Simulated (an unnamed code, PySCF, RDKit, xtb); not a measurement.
# C2H7GeLi: a search for the lowest isomer, part 2 of 2

Task: start from the formula C2H7GeLi, draw up candidate structures, narrow them down in stages, and characterise the one that lies lowest at 298.15 K.

xtb, the unnamed code and PySCF; isolated molecules. Earlier steps stand in the parts before.

**9. Zero-point energy and free-energy terms**

At 298.15 K and 1 atm, ideal gas, rigid rotor and harmonic oscillator:

| label | SMILES | spin | point group | lowest mode (cm⁻¹) | zero-point (kcal/mol) | G − E (kcal/mol) |
| --- | --- | --- | --- | --- | --- | --- |
| c842a | [Li][GeH]([CH3])[CH3] | singlet | Cs | 118 | 50.9 | 31.3 |
| c310a | [Li][GeH2][CH2]C | singlet | Cs | 71 | 50.7 | 31.3 |
| c431ar | [Li][CH2][GeH2][CH3] | singlet | Cs | 51 | 48.5 | 28.8 |

**10. Energies at the top level**

Each finalist gets a single point at CCSD(T)/def2-SVP + MP2/def2-TZVPP - MP2/def2-SVP.

c842a, CCSD(T)/def2-SVP:

Contents of input.yaml:

```yaml
basis:
  gaussian: {orbitals: def2-SVP}
crystal:
  periodic: [false, false, false]
  atoms:
    - symbol: C
      position_ang: [1.204647, 0.329468, -2.484938]
    - symbol: C
      position_ang: [1.356924, -2.617667, -1.471252]
    - symbol: Ge
      position_ang: [1.594155, -0.738902, -0.847123]
    - symbol: Li
      position_ang: [3.699139, -0.213586, 0.363995]
    - symbol: H
      position_ang: [0.245009, 0.022086, -2.930154]
    - symbol: H
      position_ang: [1.995172, 0.183626, -3.237810]
    - symbol: H
      position_ang: [1.148600, 1.404554, -2.254637]
    - symbol: H
      position_ang: [0.300082, -0.509264, 0.014813]
    - symbol: H
      position_ang: [1.393792, -3.324674, -0.628179]
    - symbol: H
      position_ang: [2.153664, -2.892080, -2.180423]
    - symbol: H
      position_ang: [0.387298, -2.738521, -1.980000]
correlation: {method: ccsd_t, frozen_orbitals: {H: 0, Ge: 9, C: 1, Li: 0}}
```

Launch:

```
$ dft run input.yaml --threads 2 --pin off --max-ram 4350MiB --events-out events.jsonl --progress --plain --runs-dir runs
```

Output (excerpt; [...] marks lines left out):

```text
Warning: RAYON_NUM_THREADS=2 ignored (pool sized by the plan → 2); use --threads N
Functional definition: HF
  name "HF"
[...]
1104 factors; integrals over basis functions are off by at most 1.2e-3 eV
[...]
mean field -58838.97324545 eV, -2162.2923842817 hartree, gradient 6.7e-6 eV, S^2 0.000000; 0 other end points of the search recorded, 0 dependent functions left out
11 core orbitals not correlated: weight in the atoms' cores, before any rotation towards them, 1.000 or more for the frozen orbitals, at most 0.000 for the correlated occupied ones
reference -58838.97324545 eV, -2162.2923842817 hartree; 16, 16 occupied and 77, 77 virtual orbitals, 1104 factors
second order -14.71161198 eV of doubles, -0.00000000 eV of singles
cycle   1  -15.20426596 eV  change   -4.9e-1 eV  update   8.8e-2
[...]
cycle  10  -15.74030835 eV  change    7.2e-6 eV  update   1.8e-5
perturbative correction -0.46598756 eV, -0.0171247269 hartree
Total energy: -58855.17954135 eV, -2162.8879546711 hartree
```

Run time: 11 s. Hardware: 2 threads of Arm Neoverse V1, shared host.

**11. c842a at MP2/def2-TZVPP**

Contents of input.yaml:

```yaml
crystal:
  periodic: [false, false, false]
  atoms:
    - {symbol: C, position_ang: [1.204647, 0.329468, -2.484938]}
    - {symbol: C, position_ang: [1.356924, -2.617667, -1.471252]}
    - {symbol: Ge, position_ang: [1.594155, -0.738902, -0.847123]}
    - {symbol: Li, position_ang: [3.699139, -0.213586, 0.363995]}
    - {symbol: H, position_ang: [0.245009, 0.022086, -2.930154]}
    - {symbol: H, position_ang: [1.995172, 0.183626, -3.237810]}
    - {symbol: H, position_ang: [1.148600, 1.404554, -2.254637]}
    - {symbol: H, position_ang: [0.300082, -0.509264, 0.014813]}
    - {symbol: H, position_ang: [1.393792, -3.324674, -0.628179]}
    - {symbol: H, position_ang: [2.153664, -2.892080, -2.180423]}
    - {symbol: H, position_ang: [0.387298, -2.738521, -1.980000]}
basis:
  gaussian:
    orbitals: def2-TZVPP
correlation:
  method: mp2
  frozen_orbitals: {H: 0, Ge: 9, C: 1, Li: 0}
```

Launch:

```
$ dft run input.yaml --threads 2 --pin off --max-ram 4350MiB --events-out events.jsonl --progress --plain --runs-dir runs
```

Output (excerpt; [...] marks lines left out):

```text
Warning: RAYON_NUM_THREADS=2 ignored (pool sized by the plan → 2); use --threads N
Functional definition: HF
  name "HF"
[...]
1362 factors; integrals over basis functions are off by at most 1.1e-3 eV
[...]
mean field -58848.74503487 eV, -2162.6514909196 hartree, gradient 2.6e-6 eV, S^2 0.000000; 0 other end points of the search recorded, 0 dependent functions left out
11 core orbitals not correlated: weight in the atoms' cores, before any rotation towards them, 1.000 or more for the frozen orbitals, at most 0.000 for the correlated occupied ones
reference -58848.74503487 eV, -2162.6514909196 hartree; 16, 16 occupied and 200, 200 virtual orbitals, 1362 factors
second order -18.20724152 eV of doubles, -0.00000000 eV of singles
Total energy: -58866.95227640 eV, -2163.3205947042 hartree
```

It took 5.7 s on 2 threads of Arm Neoverse V1, shared host.

**12. c310a at CCSD(T)/def2-SVP**

Contents of input.yaml:

```yaml
crystal:
  periodic: [false, false, false]
  atoms:
    - {symbol: C, position_ang: [-0.521885, -0.111805, -0.010375]}
    - {symbol: C, position_ang: [0.688563, 0.314637, -0.827136]}
    - {symbol: Ge, position_ang: [-1.367261, -1.819852, -0.616935]}
    - {symbol: Li, position_ang: [-3.346698, -2.670048, 0.595136]}
    - {symbol: H, position_ang: [-1.585411, -1.562814, -2.149260]}
    - {symbol: H, position_ang: [-0.145045, -2.802395, -0.666555]}
    - {symbol: H, position_ang: [-1.301154, 0.669406, -0.034461]}
    - {symbol: H, position_ang: [-0.248962, -0.236819, 1.051701]}
    - {symbol: H, position_ang: [1.480423, -0.451020, -0.796781]}
    - {symbol: H, position_ang: [0.424399, 0.458064, -1.887249]}
    - {symbol: H, position_ang: [1.128802, 1.260768, -0.464705]}
basis:
  gaussian: {orbitals: def2-SVP}
correlation: {method: ccsd_t, frozen_orbitals: {H: 0, Ge: 9, C: 1, Li: 0}}
```

Launch:

```
$ dft run input.yaml --threads 2 --pin off --max-ram 4350MiB --events-out events.jsonl --progress --plain --runs-dir runs
```

Output (excerpt; [...] marks lines left out):

```text
Warning: RAYON_NUM_THREADS=2 ignored (pool sized by the plan → 2); use --threads N
Functional definition: HF
  name "HF"
[...]
1100 factors; integrals over basis functions are off by at most 1.3e-3 eV
[...]
mean field -58838.81161099 eV, -2162.2864443248 hartree, gradient 5.8e-6 eV, S^2 0.000000; 0 other end points of the search recorded, 0 dependent functions left out
11 core orbitals not correlated: weight in the atoms' cores, before any rotation towards them, 1.000 or more for the frozen orbitals, at most 0.000 for the correlated occupied ones
reference -58838.81161099 eV, -2162.2864443248 hartree; 16, 16 occupied and 77, 77 virtual orbitals, 1100 factors
second order -14.71964526 eV of doubles, -0.00000000 eV of singles
cycle   1  -15.22951620 eV  change   -5.1e-1 eV  update   9.0e-2
[...]
cycle  10  -15.78250380 eV  change    5.6e-6 eV  update   1.8e-5
perturbative correction -0.46765231 eV, -0.0171859055 hartree
Total energy: -58855.06176710 eV, -2162.8836265471 hartree
```

It took 11 s on 2 threads of Arm Neoverse V1, shared host.

**13. Putting it together**

Energies in kcal/mol from c842a; G adds the thermal terms to the CCSD(T)/def2-SVP + MP2/def2-TZVPP - MP2/def2-SVP energy. The columns left of the relaxed level are at the tight-binding geometries, except for labels with r, relaxed at the screening level.

| label | SMILES | spin | r2SCAN-D4/def2-SVP | PBE0-D3(BJ)/def2-SVP | HF/def2-SVP | MP2/def2-SVP | CCSD(T)/def2-SVP + MP2/def2-TZVPP - MP2/def2-SVP | G | share at equilibrium | T1 |
| --- | --- | --- | --- | --- | --- | --- | --- | --- | --- | --- |
| c842a | [Li][GeH]([CH3])[CH3] | singlet | 0.0 | 0.0 | 0.0 | 0.0 | 0.0 | 0.0 | 100.0 % | 0.010 |
| c310a | [Li][GeH2][CH2]C | singlet | 4.7 | 3.7 | 3.7 | 3.5 | 6.5 | 6.5 | < 0.1 % | 0.010 |
| c431ar | [Li][CH2][GeH2][CH3] | singlet | 11.3 | 12.9 | 13.1 | 12.0 | 12.1 | 9.6 | < 0.1 % | 0.010 |

Lowest found: c842a, `[Li][GeH]([CH3])[CH3]`, a singlet of point group Cs. Bond lengths: C1–Ge3 1.994 Å, C2–Ge3 1.994 Å, Ge3–Li4 2.485 Å, C1–H5 1.102 Å, C1–H6 1.101 Å, C1–H7 1.101 Å, Ge3–H8 1.572 Å, C2–H9 1.101 Å, C2–H10 1.101 Å, C2–H11 1.102 Å. Some angles: C1–Ge3–C2 103.0°, C1–Ge3–Li4 116.9°, C2–Ge3–Li4 116.9°, C1–Ge3–H8 102.2°, C2–Ge3–H8 102.2°, Li4–Ge3–H8 113.5°, Ge3–C1–H5 110.6°, Ge3–C1–H6 110.5°, Ge3–C1–H7 111.2°, Ge3–C2–H9 111.2°.

```xyz
11

C     1.2046    0.3295   -2.4849
C     1.3569   -2.6177   -1.4713
Ge    1.5942   -0.7389   -0.8471
Li    3.6991   -0.2136    0.3640
H     0.2450    0.0221   -2.9302
H     1.9952    0.1836   -3.2378
H     1.1486    1.4046   -2.2546
H     0.3001   -0.5093    0.0148
H     1.3938   -3.3247   -0.6282
H     2.1537   -2.8921   -2.1804
H     0.3873   -2.7385   -1.9800
```

**14. Density, orbitals and dipole (PBE0/def2-TZVPD)**

Contents of input.yaml:

```yaml
crystal:
  periodic: [false, false, false]
  atoms:
    - {symbol: C, position_ang: [1.204647, 0.329468, -2.484938]}
    - {symbol: C, position_ang: [1.356924, -2.617667, -1.471252]}
    - {symbol: Ge, position_ang: [1.594155, -0.738902, -0.847123]}
    - {symbol: Li, position_ang: [3.699139, -0.213586, 0.363995]}
    - {symbol: H, position_ang: [0.245009, 0.022086, -2.930154]}
    - {symbol: H, position_ang: [1.995172, 0.183626, -3.237810]}
    - {symbol: H, position_ang: [1.148600, 1.404554, -2.254637]}
    - {symbol: H, position_ang: [0.300082, -0.509264, 0.014813]}
    - {symbol: H, position_ang: [1.393792, -3.324674, -0.628179]}
    - {symbol: H, position_ang: [2.153664, -2.892080, -2.180423]}
    - {symbol: H, position_ang: [0.387298, -2.738521, -1.980000]}
basis:
  gaussian: {orbitals: def2-TZVPD}
total_charge: 0
hamiltonian: {xc: pbe0}
output: {forces: true, orbitals: {seedname: orbitals}}
```

Launch:

```
$ dft run input.yaml --threads 2 --pin off --max-ram 4350MiB --events-out events.jsonl --progress --plain --runs-dir runs
```

Output (excerpt; [...] marks lines left out):

```text
Warning: RAYON_NUM_THREADS=2 ignored (pool sized by the plan → 2); use --threads N
Functional definition: PBE0
  name "PBE0"
[...]
1296 factors; their error is unknown
[...]
mean field -58901.55927284 eV, -2164.5923783660 hartree, gradient 1.3e-5 eV, S^2 0.000000; 0 other end points of the search recorded, 0 dependent functions left out
[...]
reference -58901.55932372 eV, -2164.5923802358 hartree; 27, 27 occupied and 181, 181 virtual orbitals, 1296 factors
[...]
Atom 6 at     1.148600     1.404554    -2.254637 Å, force     0.015598    -0.273424    -0.062197 eV/Å
Atom 7 at     0.300082    -0.509264     0.014813 Å, force     0.009707     0.002348     0.005467 eV/Å
Atom 8 at     1.393792    -3.324674    -0.628179 Å, force    -0.007947     0.177775    -0.217332 eV/Å
Atom 9 at     2.153664    -2.892080    -2.180423 Å, force    -0.202920     0.064895     0.182557 eV/Å
Atom 10 at     0.387298    -2.738521    -1.980000 Å, force     0.245484     0.027847     0.128692 eV/Å
Dipole moment:     1.212472     0.285446     0.647800 e Å
```

It took 8.4 s on 2 threads of Arm Neoverse V1, shared host; peak memory 0.55 GiB.

**15. Frequencies after a tight-binding relaxation (GFN2-xTB)**

Contents of start.xyz:

```xyz
11
c842a
C      1.204647     0.329468    -2.484938
C      1.356924    -2.617667    -1.471252
Ge     1.594155    -0.738902    -0.847123
Li     3.699139    -0.213586     0.363995
H      0.245009     0.022086    -2.930154
H      1.995172     0.183626    -3.237810
H      1.148600     1.404554    -2.254637
H      0.300082    -0.509264     0.014813
H      1.393792    -3.324674    -0.628179
H      2.153664    -2.892080    -2.180423
H      0.387298    -2.738521    -1.980000
```

Launch:

```
$ xtb start.xyz --gfn 2 --ohess tight
```

Output (excerpt; [...] marks lines left out):

```text
[...]
         ::                     SUMMARY                     ::
         :::::::::::::::::::::::::::::::::::::::::::::::::::::
         :: total energy             -10.016234186284 Eh    ::
         :: gradient norm              0.000075795369 Eh/a0 ::
         :: HOMO-LUMO gap              2.929830717533 eV    ::
         ::.................................................::
         :: SCC energy               -10.140651817145 Eh    ::
         :: -> isotropic ES            0.030015078015 Eh    ::
         :: -> anisotropic ES          0.007426604600 Eh    ::
         :: -> anisotropic XC          0.001927594825 Eh    ::
         :: -> dispersion             -0.005496687263 Eh    ::
         :: repulsion energy           0.124417630861 Eh    ::
         :: add. restraining           0.000000000000 Eh    ::
         :: total charge               0.000000000000 e     ::
         :::::::::::::::::::::::::::::::::::::::::::::::::::::
[...]
          | TOTAL ENERGY              -10.016234186284 Eh   |
          | TOTAL ENTHALPY             -9.928608448149 Eh   |
          | TOTAL FREE ENERGY          -9.969314959688 Eh   |
          | GRADIENT NORM               0.000075793357 Eh/α |
[...]
```

**16. Electronic excitations (TD-CAM-B3LYP/def2-SVPD)**

An in-house driver calls PySCF's response routines at TD-CAM-B3LYP/def2-SVPD; it has no typed input.

Output:

```text
coarse grid: 40168 points
cycle   1  E = -2164.6349913404  dE = -7.055e-01  |g| = 4.462e-01  |ddm| = 3.621e+00
cycle   2  E = -2164.6418766685  dE = -6.885e-03  |g| = 4.225e-01  |ddm| = 8.028e-01
cycle   3  E = -2164.6761639237  dE = -3.429e-02  |g| = 2.422e-02  |ddm| = 3.690e-01
cycle   4  E = -2164.6763824690  dE = -2.185e-04  |g| = 8.421e-03  |ddm| = 7.247e-02
cycle   5  E = -2164.6764138190  dE = -3.135e-05  |g| = 1.237e-03  |ddm| = 2.535e-02
cycle   6  E = -2164.6764152440  dE = -1.425e-06  |g| = 7.096e-04  |ddm| = 5.902e-03
final grid: 83912 points
cycle   7  E = -2164.6763516343  dE = -2.408e-07  |g| = 6.633e-04  |ddm| = 3.758e-03
cycle   8  E = -2164.6763516722  dE = -3.794e-08  |g| = 6.942e-04  |ddm| = 1.457e-03
cycle   9  E = -2164.6763517504  dE = -7.822e-08  |g| = 4.349e-05  |ddm| = 6.385e-04
cycle  10  E = -2164.6763517553  dE = -4.868e-09  |g| = 1.716e-05  |ddm| = 2.899e-04
cycle  11  E = -2164.6763517557  dE = -3.879e-10  |g| = 3.186e-06  |ddm| = 7.899e-05
converged SCF energy = -2164.6763517557

Static polarisability (au): isotropic 91.977, principal 79.819 91.057 105.054

Singlet excitations
state   eV       nm        f      main configurations
  1   2.8758    431.1   0.15639   H->L 0.97
  2   3.8095    325.5   0.14185   H->L+1 0.97
  3   3.8522    321.9   0.12822   H->L+2 0.97
  4   5.0479    245.6   0.00866   H->L+3 0.95
  5   5.3393    232.2   0.00496   H-1->L 0.95
  6   5.4449    227.7   0.00991   H-2->L 0.95
  7   5.8372    212.4   0.02831   H->L+4 0.95
  8   6.1560    201.4   0.00545   H-1->L+1 0.62, H->L+5 0.29

Triplet excitations (Tamm-Dancoff, eV): 2.4918 3.2555 3.3001
```

The roots found:

| excited state | energy (eV) | strength |
| --- | --- | --- |
| 1 | 2.876 | 0.1564 |
| 2 | 3.809 | 0.1419 |
| 3 | 3.852 | 0.1282 |
| 4 | 5.048 | 0.0087 |
| 5 | 5.339 | 0.0050 |
| 6 | 5.445 | 0.0099 |
| 7 | 5.837 | 0.0283 |
| 8 | 6.156 | 0.0054 |

**17. NMR shieldings (GIAO PBE0/pcSseg-1)**

An in-house driver calls PySCF's response routines at GIAO PBE0/pcSseg-1; it has no typed input.

Output:

```text
coarse grid: 40168 points
cycle   1  E = -2164.2480862570  dE = -7.668e-01  |g| = 8.777e-01  |ddm| = 2.791e+00
cycle   2  E = -2164.2150295682  dE =  3.306e-02  |g| = 8.674e-01  |ddm| = 1.068e+00
cycle   3  E = -2164.3261988539  dE = -1.112e-01  |g| = 1.105e-01  |ddm| = 6.127e-01
cycle   4  E = -2164.3293158699  dE = -3.117e-03  |g| = 2.671e-02  |ddm| = 1.222e-01
cycle   5  E = -2164.3294826302  dE = -1.668e-04  |g| = 4.728e-03  |ddm| = 2.484e-02
cycle   6  E = -2164.3294862973  dE = -3.667e-06  |g| = 1.453e-03  |ddm| = 7.137e-03
final grid: 83912 points
cycle   7  E = -2164.3294100334  dE = -3.385e-08  |g| = 1.906e-03  |ddm| = 3.907e-03
cycle   8  E = -2164.3294098218  dE =  2.116e-07  |g| = 2.584e-03  |ddm| = 4.054e-03
cycle   9  E = -2164.3294106626  dE = -8.407e-07  |g| = 1.353e-04  |ddm| = 1.898e-03
cycle  10  E = -2164.3294106693  dE = -6.759e-09  |g| = 3.614e-06  |ddm| = 2.136e-04
cycle  11  E = -2164.3294106693  dE = -1.728e-11  |g| = 2.073e-06  |ddm| = 1.954e-05
converged SCF energy = -2164.3294106693

GIAO shielding tensors (ppm)
atom      isotropic    diamagn.    paramagn.     s11        s22        s33       span
  0 C      182.731     249.790     -67.058    172.566    185.880    189.748     17.181
  1 C      182.735     249.203     -66.469    172.565    185.889    189.751     17.186
  2 Ge    1551.696    2755.699   -1204.004   1463.616   1568.387   1623.084    159.469
  3 Li      90.580      99.833      -9.253     82.893     83.115    105.734     22.841
  4 H       30.790      30.943      -0.153     25.772     28.354     38.245     12.473
  5 H       31.292      28.856       2.436     26.869     28.770     38.237     11.367
  6 H       31.248      30.808       0.440     26.319     28.148     39.279     12.960
  7 H       27.559      30.503      -2.944     21.879     23.377     37.421     15.543
  8 H       31.248      29.772       1.477     26.318     28.148     39.279     12.961
  9 H       31.292      28.317       2.976     26.869     28.771     38.236     11.367
 10 H       30.790      30.475       0.315     25.771     28.353     38.246     12.475
```

Isotropic shieldings, averaged over atoms that the bond graph makes equivalent (absolute, not shifts):

| atoms | shielding (ppm) |
| --- | --- |
| C1, C2 | 182.7 |
| Ge3 | 1551.7 |
| Li4 | 90.6 |
| H5, H6, H7, H9, H10, H11 | 31.11 |
| H8 | 27.56 |

**18. The cation at the same geometry (PBE0/def2-TZVPD)**

Edit input.yaml of step 14 so:

```diff
@@ -15,5 +15,9 @@
 basis:
-  gaussian: {orbitals: def2-TZVPD}
-total_charge: 0
-hamiltonian: {xc: pbe0}
-output: {forces: true, orbitals: {seedname: orbitals}}
+  gaussian:
+    orbitals: def2-TZVPD
+total_charge: 1
+magnetization:
+  spin_polarized: true
+  initial_magnetization: 1
+hamiltonian:
+  xc: pbe0
```

Launch:

```
$ dft run input.yaml --threads 2 --pin off --max-ram 4350MiB --events-out events.jsonl --progress --plain --runs-dir runs
```

Output (excerpt; [...] marks lines left out):

```text
Warning: RAYON_NUM_THREADS=2 ignored (pool sized by the plan → 2); use --threads N
Functional definition: PBE0
  name "PBE0"
[...]
1296 factors; their error is unknown
[...]
mean field -58894.54048286 eV, -2164.3344425919 hartree, gradient 4.0e-5 eV, S^2 0.752082; 0 other end points of the search recorded, 0 dependent functions left out
reference -58894.54052984 eV, -2164.3344443181 hartree; 27, 26 occupied and 181, 182 virtual orbitals, 1296 factors
Total energy: -58894.54052984 eV, -2164.3344443181 hartree
```

It took 12 s on 2 threads of Arm Neoverse V1, shared host; peak memory 0.68 GiB.

Difference from the parent: 7.02 eV.

**19. The anion at the same geometry (PBE0/def2-TZVPD)**

Edit input.yaml of step 18 so:

```diff
@@ -17,3 +17,3 @@
     orbitals: def2-TZVPD
-total_charge: 1
+total_charge: -1
 magnetization:
@@ -22,2 +22,4 @@
 hamiltonian:
-  xc: pbe0
+  xc: {name: PBE0}
+scf:
+  lower_state_search: "off"
```

Launch:

```
$ dft run input.yaml --threads 2 --pin off --max-ram 4350MiB --events-out events.jsonl --progress --plain --runs-dir runs
```

Output (excerpt; [...] marks lines left out):

```text
Warning: RAYON_NUM_THREADS=2 ignored (pool sized by the plan → 2); use --threads N
Functional definition: PBE0
  name "PBE0"
[...]
1296 factors; their error is unknown
[...]
mean field -58902.13190025 eV, -2164.6134220351 hartree, gradient 5.6e-6 eV, S^2 0.750224; 0 other end points of the search recorded, 0 dependent functions left out
reference -58902.13198166 eV, -2164.6134250268 hartree; 28, 27 occupied and 180, 181 virtual orbitals, 1296 factors
Total energy: -58902.13198166 eV, -2164.6134250268 hartree
Checks for a lower state left out: stability, starts, cluster_reference, orbital_swaps, neighbouring_geometries, increment
```

Wall time 8.1 s (2 threads of Arm Neoverse V1, shared host); peak memory 0.62 GiB.

Parent less the species with the added electron: 0.57 eV.

**20. The triplet at the same geometry (PBE0/def2-TZVPD)**

Edit input.yaml of step 19 so:

```diff
@@ -17,9 +17,7 @@
     orbitals: def2-TZVPD
-total_charge: -1
 magnetization:
   spin_polarized: true
-  initial_magnetization: 1
+  initial_magnetization: 2
+total_charge: 0
 hamiltonian:
   xc: {name: PBE0}
-scf:
-  lower_state_search: "off"
```

Launch:

```
$ dft run input.yaml --threads 2 --pin off --max-ram 4350MiB --events-out events.jsonl --progress --plain --runs-dir runs
```

Output (excerpt; [...] marks lines left out):

```text
Warning: RAYON_NUM_THREADS=2 ignored (pool sized by the plan → 2); use --threads N
Functional definition: PBE0
  name "PBE0"
[...]
1296 factors; their error is unknown
[...]
mean field -58899.02505858 eV, -2164.4992477097 hartree, gradient 2.3e-5 eV, S^2 2.002002; 6 other end points of the search recorded, 0 dependent functions left out
reference -58899.02510722 eV, -2164.4992494973 hartree; 28, 26 occupied and 180, 182 virtual orbitals, 1296 factors
Total energy: -58899.02510722 eV, -2164.4992494973 hartree
```

Run time: 26 s. Hardware: 2 threads of Arm Neoverse V1, shared host; peak memory 0.75 GiB.

It lies 2.53 eV above the singlet.

**21. Outcome**

The summary covers parts 1 to 2.

| quantity | value |
| --- | --- |
| lowest structure found | [Li][GeH]([CH3])[CH3], singlet, Cs |
| next finalist | [Li][GeH2][CH2]C, singlet, 6.5 kcal/mol higher in G |
| share at equilibrium, among the finalists | 100.0 % |
| funnel | 21 starts, 14 minima at GFN2-xTB, 11 screening runs, 2 rescued, 3 relaxed, 3 ranked |
| harmonic wavenumbers, lowest and highest (PBE0-D3(BJ)/def2-SVP) | 118 and 3157 cm⁻¹ |
| rotational constants, same geometry | 0.1795, 0.1762, 0.1055 cm⁻¹ |
| dipole moment (PBE0/def2-TZVPD) | 6.74 D |
| HOMO energy (PBE0/def2-TZVPD) | -5.14 eV |
| LUMO energy (PBE0/def2-TZVPD) | -1.44 eV |
| HOMO–LUMO gap (PBE0/def2-TZVPD) | 3.71 eV |
| lowest excitation (TD-CAM-B3LYP/def2-SVPD) | 2.88 eV (f = 0.156) |
| lowest triplet excitation, same level, Tamm-Dancoff | 2.49 eV |
| vertical ionisation energy | 7.02 eV |
| vertical electron affinity | 0.57 eV |
| vertical triplet less singlet | +2.53 eV |

What this shows: `[Li][GeH]([CH3])[CH3]` comes out lowest. The margin of 6.5 kcal/mol over the next finalist is beyond the usual error of the last level; it says nothing of structures that weren't ranked. r2SCAN-D4/def2-SVP, PBE0-D3(BJ)/def2-SVP, HF/def2-SVP and MP2/def2-SVP already put its bonding pattern lowest among the structures in one piece. Lowest found is not proven lowest: the search is finite, and each finalist counts with one conformer. Patterns outside the rules of the enumeration were met only by chance. Bonds to the alkali or alkaline-earth atom are largely ionic, and its place along soft bends is ill-defined. The lowest isomer need not be the one that is made and kept in a bottle, which depends on barriers.
